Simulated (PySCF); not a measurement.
# Si₂H₆O₂: core binding energies at several levels of theory, part 2 of 3

PySCF 2.14.0. Atoms count from 0. Earlier steps stand in the parts before.

### Step 6. X-ray photoelectron lines: PBE, X2C

Job settings and geometry (Å):

```
{"job": {"kind": "xps", "xc": "PBE"}, "charge": 0, "multiplicity": 1}
O      2.521671    -0.282025    -0.134704
Si     1.007836    -0.917925     0.054022
O     -0.110642     0.286033     0.202924
Si    -1.635715     0.890596     0.399919
H      2.881221     0.227486     0.596922
H      0.752423    -1.708497    -1.176077
H      0.925501    -1.764257     1.282116
H     -2.501142     0.502741    -0.754111
H     -1.554562     2.376748     0.479851
H     -2.243694     0.362016     1.658743
```

Method: delta-SCF UKS PBE, pcX-2 on the ionised atom, pcseg-1 elsewhere, spin-free X2C.

The log of the run:

```text
ground state, core basis on atom 0 (O), 125 functions
  cycle   1  E = -733.65675591  |g| = 1.12e+00
  cycle   2  E = -732.56059654  |g| = 2.55e+00
  cycle   3  E = -733.87302062  |g| = 1.38e-01
  cycle   4  E = -733.87799294  |g| = 6.21e-02
  cycle   5  E = -733.87859033  |g| = 4.60e-02
  cycle   6  E = -733.87898508  |g| = 3.76e-03
  cycle   7  E = -733.87898593  |g| = 8.97e-04
  cycle   8  E = -733.87898716  |g| = 1.74e-04
  E(ground) = -733.87837295 Eh
hole in O 1s of atom 0
  cycle   1  E = -713.30804879  |g| = 2.24e+00
  cycle   2  E = -710.73031075  |g| = 2.75e+00
  cycle   3  E = -713.86820291  |g| = 6.88e-01
  cycle   4  E = -714.03805387  |g| = 4.42e-01
  cycle   5  E = -714.08900716  |g| = 2.60e-01
  cycle   6  E = -714.11506393  |g| = 2.72e-02
  cycle   7  E = -714.11548504  |g| = 6.71e-03
  cycle   8  E = -714.11550842  |g| = 1.19e-03
  cycle   9  E = -714.11550971  |g| = 3.48e-04
  E(ion) = -714.11504504 Eh   <S^2> = 0.7562   hole on atom = 1.000   binding energy = 537.788 eV
ground state, core basis on atom 1 (Si), 136 functions
  cycle   1  E = -733.92781261  |g| = 2.75e-01
  cycle   2  E = -733.92694663  |g| = 1.01e-01
  cycle   3  E = -733.92524893  |g| = 1.34e-01
  cycle   4  E = -733.92849869  |g| = 2.57e-02
  cycle   5  E = -733.92860770  |g| = 4.65e-03
  cycle   6  E = -733.92861150  |g| = 1.52e-03
  cycle   7  E = -733.92861273  |g| = 1.23e-04
  E(ground) = -733.92857466 Eh
hole in Si 1s of atom 1
  cycle   1  E = -665.06976603  |g| = 4.41e+00
  cycle   2  E = -664.42438091  |g| = 2.58e+00
  cycle   3  E = -665.46763568  |g| = 1.08e+00
  cycle   4  E = -666.02392559  |g| = 5.32e-01
  cycle   5  E = -666.09429828  |g| = 3.17e-01
  cycle   6  E = -666.13497458  |g| = 8.03e-02
  cycle   7  E = -666.13677263  |g| = 4.51e-02
  cycle   8  E = -666.13756914  |g| = 5.80e-03
  cycle   9  E = -666.13758455  |g| = 1.25e-03
  cycle  10  E = -666.13758528  |g| = 2.16e-04
  E(ion) = -666.13755060 Eh   <S^2> = 0.7513   hole on atom = 1.000   binding energy = 1844.688 eV
hole in Si 2p of atom 1
  cycle   1  E = -729.66327430  |g| = 1.23e+00
  cycle   2  E = -729.38660661  |g| = 1.30e+00
  cycle   3  E = -729.89254688  |g| = 4.52e-01
  cycle   4  E = -729.96730854  |g| = 1.89e-01
  cycle   5  E = -729.97992814  |g| = 4.77e-02
  cycle   6  E = -729.98109751  |g| = 7.65e-03
  cycle   7  E = -729.98111492  |g| = 5.14e-03
  cycle   8  E = -729.98112476  |g| = 1.00e-03
  cycle   9  E = -729.98112500  |g| = 1.80e-04
  E(ion) = -729.98110234 Eh   <S^2> = 0.7516   hole on atom = 1.002   binding energy = 107.416 eV
  2p3/2 = 107.248 eV   2p1/2 = 107.875 eV
ground state, core basis on atom 2 (O), 125 functions
  cycle   1  E = -733.88103862  |g| = 1.19e-01
  cycle   2  E = -733.87956267  |g| = 1.02e-01
  cycle   3  E = -733.88005416  |g| = 9.10e-02
  cycle   4  E = -733.88150567  |g| = 6.21e-03
  cycle   5  E = -733.88151870  |g| = 1.04e-03
  cycle   6  E = -733.88151829  |g| = 5.73e-04
  cycle   7  E = -733.88151654  |g| = 7.87e-05
  E(ground) = -733.88110711 Eh
hole in O 1s of atom 2
  cycle   1  E = -713.31530846  |g| = 2.26e+00
  cycle   2  E = -712.49877562  |g| = 2.47e+00
  cycle   3  E = -714.05194934  |g| = 5.13e-01
  cycle   4  E = -714.04328150  |g| = 5.13e-01
  cycle   5  E = -714.14424630  |g| = 8.58e-02
  cycle   6  E = -714.14719754  |g| = 1.02e-02
  cycle   7  E = -714.14726009  |g| = 2.27e-03
  cycle   8  E = -714.14726412  |g| = 3.75e-04
  E(ion) = -714.14712739 Eh   <S^2> = 0.7563   hole on atom = 1.000   binding energy = 536.989 eV
ground state, core basis on atom 3 (Si), 136 functions
  cycle   1  E = -733.91924495  |g| = 2.79e-01
  cycle   2  E = -733.91562026  |g| = 1.67e-01
  cycle   3  E = -733.91291966  |g| = 2.01e-01
  cycle   4  E = -733.92043874  |g| = 2.09e-02
  cycle   5  E = -733.92051155  |g| = 5.55e-03
  cycle   6  E = -733.92051646  |g| = 1.29e-03
  cycle   7  E = -733.92051825  |g| = 2.19e-04
  E(ground) = -733.91981013 Eh
hole in Si 1s of atom 3
  cycle   1  E = -665.07230097  |g| = 4.41e+00
  cycle   2  E = -663.14703278  |g| = 2.77e+00
  cycle   3  E = -657.51863910  |g| = 3.21e+00
  cycle   4  E = -665.94211855  |g| = 6.40e-01
  cycle   5  E = -666.07186133  |g| = 4.34e-01
  cycle   6  E = -666.12653754  |g| = 2.03e-01
  cycle   7  E = -666.14508970  |g| = 4.10e-02
  cycle   8  E = -666.14585214  |g| = 1.87e-02
  cycle   9  E = -666.14600509  |g| = 6.12e-03
  cycle  10  E = -666.14602081  |g| = 6.17e-04
  cycle  11  E = -666.14602062  |g| = 1.13e-04
  E(ion) = -666.14535034 Eh   <S^2> = 0.7514   hole on atom = 1.000   binding energy = 1844.237 eV
hole in Si 2p of atom 3
  cycle   1  E = -729.66069407  |g| = 1.23e+00
  cycle   2  E = -727.72334521  |g| = 1.83e+00
  cycle   3  E = -729.55759154  |g| = 9.77e-01
  cycle   4  E = -729.94747312  |g| = 2.05e-01
  cycle   5  E = -729.96327935  |g| = 2.06e-01
  cycle   6  E = -729.97762872  |g| = 7.57e-02
  cycle   7  E = -729.97974819  |g| = 2.08e-02
  cycle   8  E = -729.97993808  |g| = 3.27e-03
  cycle   9  E = -729.97994354  |g| = 4.19e-04
  E(ion) = -729.97927886 Eh   <S^2> = 0.7514   hole on atom = 1.002   binding energy = 107.227 eV
  2p3/2 = 106.969 eV   2p1/2 = 107.595 eV
```

Wall time 14 s (1 thread of Arm Neoverse V2, shared host); peak memory 0.43 GiB.

Binding energies by hole, beside the orbital energy of the ground state; the difference holds orbital relaxation and, for a density functional, its self-interaction error:

| hole | stands for | environment | ΔSCF (eV; 2p as the shell's mean) | −ε (eV) | ⟨S²⟩ |
| --- | --- | --- | --- | --- | --- |
| O1s on O0 | O0 | oxygen bonded to Si, H | 537.79 | 510.8 | 0.756 |
| Si1s on Si1 | Si1 | silicon bonded to 2 O, 2 H | 1844.69 | 1784.4 | 0.751 |
| Si2p on Si1 | Si1 | silicon bonded to 2 O, 2 H | 107.46 | 94.8 | 0.752 |
| O1s on O2 | O2 | oxygen bonded to 2 Si | 536.99 | 510.6 | 0.756 |
| Si1s on Si3 | Si3 | silicon bonded to O, 3 H | 1844.24 | 1784.1 | 0.751 |
| Si2p on Si3 | Si3 | silicon bonded to O, 3 H | 107.18 | 94.6 | 0.751 |

With the spin-orbit splitting: Si1 2p3/2 107.25, 2p1/2 107.87 eV; Si3 2p3/2 106.97, 2p1/2 107.59 eV. The table gives each 2p level as the mean over the whole 2p shell (two parts 2p3/2, one part 2p1/2), which differs a little from the single hole in the log.

### Step 7. Core holes by ΔSCF: HF, X2C

The job, as its differences from that of step 6:

```diff
@@ -1,2 +1,2 @@
-{"job": {"kind": "xps", "xc": "PBE"}, "charge": 0, "multiplicity": 1}
+{"job": {"kind": "xps", "xc": "HF"}, "charge": 0, "multiplicity": 1}
 O      2.521671    -0.282025    -0.134704
```

Level: delta-SCF UKS HF, pcX-2 on the ionised atom, pcseg-1 elsewhere, spin-free X2C.

The log of the run:

```text
ground state, core basis on atom 0 (O), 125 functions
  cycle   1  E = -732.28028122  |g| = 6.77e-01
  cycle   2  E = -732.35238186  |g| = 4.14e-01
  cycle   3  E = -732.38234007  |g| = 5.48e-02
  cycle   4  E = -732.38330925  |g| = 9.95e-03
  cycle   5  E = -732.38334200  |g| = 3.99e-03
  cycle   6  E = -732.38334557  |g| = 1.01e-03
  cycle   7  E = -732.38334597  |g| = 1.99e-04
  E(ground) = -732.38334597 Eh
hole in O 1s of atom 0
  cycle   1  E = -711.80819660  |g| = 2.20e+00
  cycle   2  E = -712.34346812  |g| = 1.12e+00
  cycle   3  E = -712.60245887  |g| = 9.60e-02
  cycle   4  E = -712.60501682  |g| = 2.08e-02
  cycle   5  E = -712.60533290  |g| = 1.26e-02
  cycle   6  E = -712.60545715  |g| = 5.03e-03
  cycle   7  E = -712.60548494  |g| = 1.31e-03
  cycle   8  E = -712.60548714  |g| = 4.03e-04
  E(ion) = -712.60548714 Eh   <S^2> = 0.7676   hole on atom = 1.000   binding energy = 538.183 eV
ground state, core basis on atom 1 (Si), 136 functions
  cycle   1  E = -732.43369494  |g| = 8.50e-02
  cycle   2  E = -732.43418660  |g| = 2.53e-02
  cycle   3  E = -732.43427504  |g| = 1.07e-02
  cycle   4  E = -732.43429623  |g| = 1.02e-03
  cycle   5  E = -732.43429659  |g| = 3.32e-04
  E(ground) = -732.43429659 Eh
hole in Si 1s of atom 1
  cycle   1  E = -663.45013747  |g| = 4.31e+00
  cycle   2  E = -664.37922509  |g| = 9.90e-01
  cycle   3  E = -664.47046721  |g| = 1.16e-01
  cycle   4  E = -664.47398208  |g| = 4.88e-02
  cycle   5  E = -664.47487729  |g| = 7.37e-03
  cycle   6  E = -664.47491985  |g| = 2.88e-03
  cycle   7  E = -664.47493212  |g| = 1.37e-03
  cycle   8  E = -664.47493584  |g| = 7.04e-04
  cycle   9  E = -664.47493655  |g| = 3.07e-04
  E(ion) = -664.47493655 Eh   <S^2> = 0.7537   hole on atom = 1.000   binding energy = 1849.268 eV
hole in Si 2p of atom 1
  cycle   1  E = -728.16951559  |g| = 1.21e+00
  cycle   2  E = -728.44126953  |g| = 3.94e-01
  cycle   3  E = -728.46929915  |g| = 5.29e-02
  cycle   4  E = -728.47025397  |g| = 2.44e-02
  cycle   5  E = -728.47055013  |g| = 6.83e-03
  cycle   6  E = -728.47061440  |g| = 3.46e-03
  cycle   7  E = -728.47064087  |g| = 1.41e-03
  cycle   8  E = -728.47064538  |g| = 6.06e-04
  cycle   9  E = -728.47064581  |g| = 2.33e-04
  E(ion) = -728.47064581 Eh   <S^2> = 0.7593   hole on atom = 1.002   binding energy = 107.856 eV
  2p3/2 = 107.671 eV   2p1/2 = 108.267 eV
ground state, core basis on atom 2 (O), 125 functions
  cycle   1  E = -732.38793042  |g| = 4.09e-02
  cycle   2  E = -732.38810817  |g| = 1.18e-02
  cycle   3  E = -732.38812778  |g| = 6.46e-03
  cycle   4  E = -732.38813471  |g| = 5.45e-04
  cycle   5  E = -732.38813490  |g| = 1.55e-04
  E(ground) = -732.38813490 Eh
hole in O 1s of atom 2
  cycle   1  E = -711.81960656  |g| = 2.21e+00
  cycle   2  E = -712.35583155  |g| = 1.16e+00
  cycle   3  E = -712.63829415  |g| = 9.81e-02
  cycle   4  E = -712.64090066  |g| = 2.16e-02
  cycle   5  E = -712.64118504  |g| = 1.29e-02
  cycle   6  E = -712.64131137  |g| = 4.36e-03
  cycle   7  E = -712.64133145  |g| = 8.37e-04
  cycle   8  E = -712.64133222  |g| = 2.37e-04
  E(ion) = -712.64133222 Eh   <S^2> = 0.7673   hole on atom = 1.000   binding energy = 537.338 eV
ground state, core basis on atom 3 (Si), 136 functions
  cycle   1  E = -732.42316316  |g| = 8.84e-02
  cycle   2  E = -732.42361590  |g| = 3.67e-02
  cycle   3  E = -732.42382459  |g| = 1.15e-02
  cycle   4  E = -732.42384966  |g| = 8.69e-04
  cycle   5  E = -732.42384997  |g| = 3.13e-04
  E(ground) = -732.42384997 Eh
hole in Si 1s of atom 3
  cycle   1  E = -663.45306614  |g| = 4.31e+00
  cycle   2  E = -664.39827155  |g| = 9.86e-01
  cycle   3  E = -664.48390292  |g| = 8.83e-02
  cycle   4  E = -664.48560866  |g| = 3.56e-02
  cycle   5  E = -664.48608117  |g| = 7.16e-03
  cycle   6  E = -664.48611727  |g| = 2.74e-03
  cycle   7  E = -664.48612945  |g| = 1.50e-03
  cycle   8  E = -664.48613510  |g| = 7.13e-04
  cycle   9  E = -664.48613610  |g| = 2.83e-04
  E(ion) = -664.48613610 Eh   <S^2> = 0.7542   hole on atom = 1.000   binding energy = 1848.679 eV
hole in Si 2p of atom 3
  cycle   1  E = -728.16888397  |g| = 1.20e+00
  cycle   2  E = -728.45148697  |g| = 3.75e-01
  cycle   3  E = -728.47372728  |g| = 3.61e-02
  cycle   4  E = -728.47414907  |g| = 1.93e-02
  cycle   5  E = -728.47431543  |g| = 5.85e-03
  cycle   6  E = -728.47435298  |g| = 2.86e-03
  cycle   7  E = -728.47436820  |g| = 1.17e-03
  cycle   8  E = -728.47437091  |g| = 4.91e-04
  E(ion) = -728.47437091 Eh   <S^2> = 0.7560   hole on atom = 1.002   binding energy = 107.471 eV
  2p3/2 = 107.260 eV   2p1/2 = 107.854 eV
```

Run time: 15 s. Hardware: 1 thread of Arm Neoverse V2, shared host; peak memory 0.43 GiB.

Binding energies by hole, beside the orbital energy of the ground state; the difference holds orbital relaxation and, for a density functional, its self-interaction error:

```csv
hole,stands for,environment,ΔSCF (eV; 2p as the shell's mean),−ε (eV),⟨S²⟩
O1s on O0,O0,"oxygen bonded to Si, H",538.18,559.9,0.768
Si1s on Si1,Si1,"silicon bonded to 2 O, 2 H",1849.27,1877.1,0.754
Si2p on Si1,Si1,"silicon bonded to 2 O, 2 H",107.87,116.1,0.759
O1s on O2,O2,oxygen bonded to 2 Si,537.34,559.7,0.767
Si1s on Si3,Si3,"silicon bonded to O, 3 H",1848.68,1876.8,0.754
Si2p on Si3,Si3,"silicon bonded to O, 3 H",107.46,115.8,0.756
```

With the spin-orbit splitting: Si1 2p3/2 107.67, 2p1/2 108.27 eV; Si3 2p3/2 107.26, 2p1/2 107.85 eV. The table gives each 2p level as the mean over the whole 2p shell (two parts 2p3/2, one part 2p1/2), which differs a little from the single hole in the log.

### Step 8. X-ray photoelectron lines: SCAN, X2C

The job, as its differences from that of step 7:

```diff
@@ -1,2 +1,2 @@
-{"job": {"kind": "xps", "xc": "HF"}, "charge": 0, "multiplicity": 1}
+{"job": {"kind": "xps", "basis": "pcX-1"}, "charge": 0, "multiplicity": 1}
 O      2.521671    -0.282025    -0.134704
```

Method: delta-SCF UKS SCAN, pcX-1 on the ionised atom, pcseg-1 elsewhere, spin-free X2C.

The log of the run:

```text
ground state, core basis on atom 0 (O), 104 functions
  cycle   1  E = -734.05084254  |g| = 1.03e+00
  cycle   2  E = -733.48509748  |g| = 1.99e+00
  cycle   3  E = -734.23401616  |g| = 1.14e-01
  cycle   4  E = -734.23648144  |g| = 6.53e-02
  cycle   5  E = -734.23718892  |g| = 2.50e-02
  cycle   6  E = -734.23730775  |g| = 2.36e-03
  cycle   7  E = -734.23730913  |g| = 6.65e-04
  cycle   8  E = -734.23730857  |g| = 1.02e-04
  E(ground) = -734.30325879 Eh
hole in O 1s of atom 0
  cycle   1  E = -713.63660282  |g| = 2.21e+00
  cycle   2  E = -711.43568646  |g| = 2.47e+00
  cycle   3  E = -714.20370460  |g| = 6.69e-01
  cycle   4  E = -714.39753872  |g| = 2.88e-01
  cycle   5  E = -714.41232984  |g| = 2.18e-01
  cycle   6  E = -714.43072660  |g| = 2.16e-02
  cycle   7  E = -714.43096744  |g| = 4.82e-03
  cycle   8  E = -714.43098070  |g| = 1.36e-03
  cycle   9  E = -714.43098210  |g| = 3.68e-04
  E(ion) = -714.49906421 Eh   <S^2> = 0.7608   hole on atom = 1.000   binding energy = 538.900 eV
ground state, core basis on atom 1 (Si), 116 functions
  cycle   1  E = -734.33557534  |g| = 1.85e-01
  cycle   2  E = -734.33558657  |g| = 4.50e-02
  cycle   3  E = -734.33539948  |g| = 4.62e-02
  cycle   4  E = -734.33574593  |g| = 1.46e-02
  cycle   5  E = -734.33578398  |g| = 1.33e-03
  cycle   6  E = -734.33578314  |g| = 3.67e-04
  E(ground) = -734.36407658 Eh
hole in Si 1s of atom 1
  cycle   1  E = -665.36596707  |g| = 4.35e+00
  cycle   2  E = -665.56236562  |g| = 2.08e+00
  cycle   3  E = -666.08806287  |g| = 8.11e-01
  cycle   4  E = -666.34452302  |g| = 3.90e-01
  cycle   5  E = -666.39630246  |g| = 1.11e-01
  cycle   6  E = -666.40183145  |g| = 2.17e-02
  cycle   7  E = -666.40178619  |g| = 2.41e-02
  cycle   8  E = -666.40201715  |g| = 2.68e-03
  cycle   9  E = -666.40202091  |g| = 5.43e-04
  cycle  10  E = -666.40202194  |g| = 1.23e-04
  E(ion) = -666.43901632 Eh   <S^2> = 0.7520   hole on atom = 1.000   binding energy = 1848.335 eV
hole in Si 2p of atom 1
  cycle   1  E = -730.02962999  |g| = 1.23e+00
  cycle   2  E = -729.98640142  |g| = 1.03e+00
  cycle   3  E = -730.28542577  |g| = 3.50e-01
  cycle   4  E = -730.33176846  |g| = 1.26e-01
  cycle   5  E = -730.33726796  |g| = 3.01e-02
  cycle   6  E = -730.33771729  |g| = 3.15e-03
  cycle   7  E = -730.33772013  |g| = 1.77e-03
  cycle   8  E = -730.33772304  |g| = 1.22e-03
  cycle   9  E = -730.33772277  |g| = 1.22e-04
  E(ion) = -730.37703884 Eh   <S^2> = 0.7518   hole on atom = 1.003   binding energy = 108.493 eV
  2p3/2 = 108.328 eV   2p1/2 = 108.953 eV
ground state, core basis on atom 2 (O), 104 functions
  cycle   1  E = -734.23877587  |g| = 4.56e-02
  cycle   2  E = -734.23834510  |g| = 6.47e-02
  cycle   3  E = -734.23913440  |g| = 1.53e-02
  cycle   4  E = -734.23917438  |g| = 3.44e-03
  cycle   5  E = -734.23917576  |g| = 7.92e-04
  cycle   6  E = -734.23917652  |g| = 3.56e-04
  E(ground) = -734.30502774 Eh
hole in O 1s of atom 2
  cycle   1  E = -713.64176782  |g| = 2.23e+00
  cycle   2  E = -713.17899094  |g| = 2.18e+00
  cycle   3  E = -714.39389788  |g| = 4.48e-01
  cycle   4  E = -714.41708633  |g| = 3.34e-01
  cycle   5  E = -714.45911212  |g| = 5.75e-02
  cycle   6  E = -714.46037506  |g| = 6.86e-03
  cycle   7  E = -714.46039794  |g| = 1.45e-03
  cycle   8  E = -714.46040056  |g| = 4.92e-04
  E(ion) = -714.52743333 Eh   <S^2> = 0.7611   hole on atom = 1.000   binding energy = 538.176 eV
ground state, core basis on atom 3 (Si), 116 functions
  cycle   1  E = -734.33404366  |g| = 1.87e-01
  cycle   2  E = -734.33367451  |g| = 7.06e-02
  cycle   3  E = -734.33305405  |g| = 8.48e-02
  cycle   4  E = -734.33437938  |g| = 1.19e-02
  cycle   5  E = -734.33439989  |g| = 1.97e-03
  cycle   6  E = -734.33439882  |g| = 4.20e-04
  E(ground) = -734.36165266 Eh
hole in Si 1s of atom 3
  cycle   1  E = -665.37949292  |g| = 4.34e+00
  cycle   2  E = -664.07958396  |g| = 2.45e+00
  cycle   3  E = -662.79519112  |g| = 2.37e+00
  cycle   4  E = -666.30210101  |g| = 4.95e-01
  cycle   5  E = -666.32618158  |g| = 4.98e-01
  cycle   6  E = -666.41717136  |g| = 8.73e-02
  cycle   7  E = -666.42153030  |g| = 2.65e-02
  cycle   8  E = -666.42183161  |g| = 1.28e-02
  cycle   9  E = -666.42189556  |g| = 3.02e-03
  cycle  10  E = -666.42189917  |g| = 4.99e-04
  E(ion) = -666.45800115 Eh   <S^2> = 0.7521   hole on atom = 1.000   binding energy = 1847.752 eV
hole in Si 2p of atom 3
  cycle   1  E = -730.03699776  |g| = 1.22e+00
  cycle   2  E = -729.13375257  |g| = 1.51e+00
  cycle   3  E = -730.11836813  |g| = 7.24e-01
  cycle   4  E = -730.33629248  |g| = 1.32e-01
  cycle   5  E = -730.34174812  |g| = 1.05e-01
  cycle   6  E = -730.34569651  |g| = 4.77e-02
  cycle   7  E = -730.34657159  |g| = 9.57e-03
  cycle   8  E = -730.34661290  |g| = 1.61e-03
  cycle   9  E = -730.34661433  |g| = 4.30e-04
  E(ion) = -730.38570295 Eh   <S^2> = 0.7511   hole on atom = 1.003   binding energy = 108.191 eV
  2p3/2 = 107.928 eV   2p1/2 = 108.552 eV
```

Wall time 17 s (1 thread of Arm Neoverse V2, shared host); peak memory 0.43 GiB.

Binding energies by hole, beside the orbital energy of the ground state; the difference holds orbital relaxation and, for a density functional, its self-interaction error:

```csv
hole,stands for,environment,ΔSCF (eV; 2p as the shell's mean),−ε (eV),⟨S²⟩
O1s on O0,O0,"oxygen bonded to Si, H",538.90,516.5,0.761
Si1s on Si1,Si1,"silicon bonded to 2 O, 2 H",1848.34,1794.6,0.752
Si2p on Si1,Si1,"silicon bonded to 2 O, 2 H",108.54,97.3,0.752
O1s on O2,O2,oxygen bonded to 2 Si,538.18,516.4,0.761
Si1s on Si3,Si3,"silicon bonded to O, 3 H",1847.75,1794.2,0.752
Si2p on Si3,Si3,"silicon bonded to O, 3 H",108.14,97.0,0.751
```

With the spin-orbit splitting: Si1 2p3/2 108.33, 2p1/2 108.95 eV; Si3 2p3/2 107.93, 2p1/2 108.55 eV. The table gives each 2p level as the mean over the whole 2p shell (two parts 2p3/2, one part 2p1/2), which differs a little from the single hole in the log.

(Continued in part 3 of 3.)
